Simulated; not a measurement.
**PaH2 (ThH2 type): a single-point run**

Aim: a sound single-point run of PaH2 (ThH2 type). The structure is shown as the input types it.

Program: an electronic-structure code. Level of theory: DFT PBE, scalar-relativistic, plane waves, PAW. These are calculated values, not measurements.

## (1) The structure to begin with

It takes space group I4/mmm (No. 139, tetragonal). The conventional cell has a = 4.031 Å, b = 4.031 Å, c = 4.144 Å, α = 90.00°, β = 90.00°, γ = 90.00°. Around Pa (site symmetry 4/mmm) lie 8 H at 2.27 Å. Around H (site symmetry -4m2) lie 2 H at 2.07 Å and 4 Pa at 2.27 Å.

Structure file:

```cif
data_structure
_symmetry_space_group_name_H-M 'I4/mmm'
_symmetry_Int_Tables_number 139
_cell_length_a 4.0312
_cell_length_b 4.0312
_cell_length_c 4.1445
_cell_angle_alpha 90.000
_cell_angle_beta 90.000
_cell_angle_gamma 90.000
_cell_volume 67.35
loop_
_atom_site_label
_atom_site_type_symbol
_atom_site_symmetry_multiplicity
_atom_site_Wyckoff_symbol
_atom_site_fract_x
_atom_site_fract_y
_atom_site_fract_z
_atom_site_occupancy
Pa1 Pa 2 a 0.00000 0.00000 0.00000 1
H1 H 4 d 0.00000 0.50000 0.25000 1
```

## (2) Running it

input.yaml

```yaml
crystal:
  lattice:
    - [-2.0156236539, 2.0156236539, 2.0722452527]
    - [2.0156236539, -2.0156236539, 2.0722452527]
    - [2.0156236539, 2.0156236539, -2.0722452527]
  atoms:
    - { symbol: Pa, position: [0.0, 0.0, 0.0], spin: 2.0 }
    - { symbol: H, position: [0.75, 0.25, 0.5] }
    - { symbol: H, position: [0.25, 0.75, 0.5] }
basis:
  ecutwfc: 420
  ecutrho_ratio: 4
kpoints:
  mp_grid: { grid: [12, 12, 12] }
hamiltonian:
  xc: pbe
scf:
  occupations: { method: gaussian, width: 0.05 }
  convergence: { dr2_threshold: 1.0e-20 }
  max_iter: 80
output:
  forces: true
  stress: true
magnetization:
  spin_polarized: true
```

Started as:

```bash
dft run input.yaml --threads 2 --pin off --max-ram 3072MiB --backend cpu --events-out ev --progress --plain --runs-dir out
```

What happens when this is run?

The run converged and reported no error, with warnings (seeded moment not kept). Its log warns: «the starting moments were not kept: the SCF closed with an absolute magnetisation of 5.7e-12 μB, where they sum to 2 μB in size (1 site) ...»

In the input, scf.convergence.dr2_threshold is 1.0e-20. What could go wrong: threshold out of reach. Once met, so tight a threshold does no harm; it costs cycles.

The test: delete scf.convergence.dr2_threshold (the default then holds).

Time and hardware: the run behind this (3 atoms in its input) took 8.9 s on 2 threads of Arm Neoverse V2, with a peak memory of 0.47 GiB. The host was shared, so the time is rough. The program was a development build.
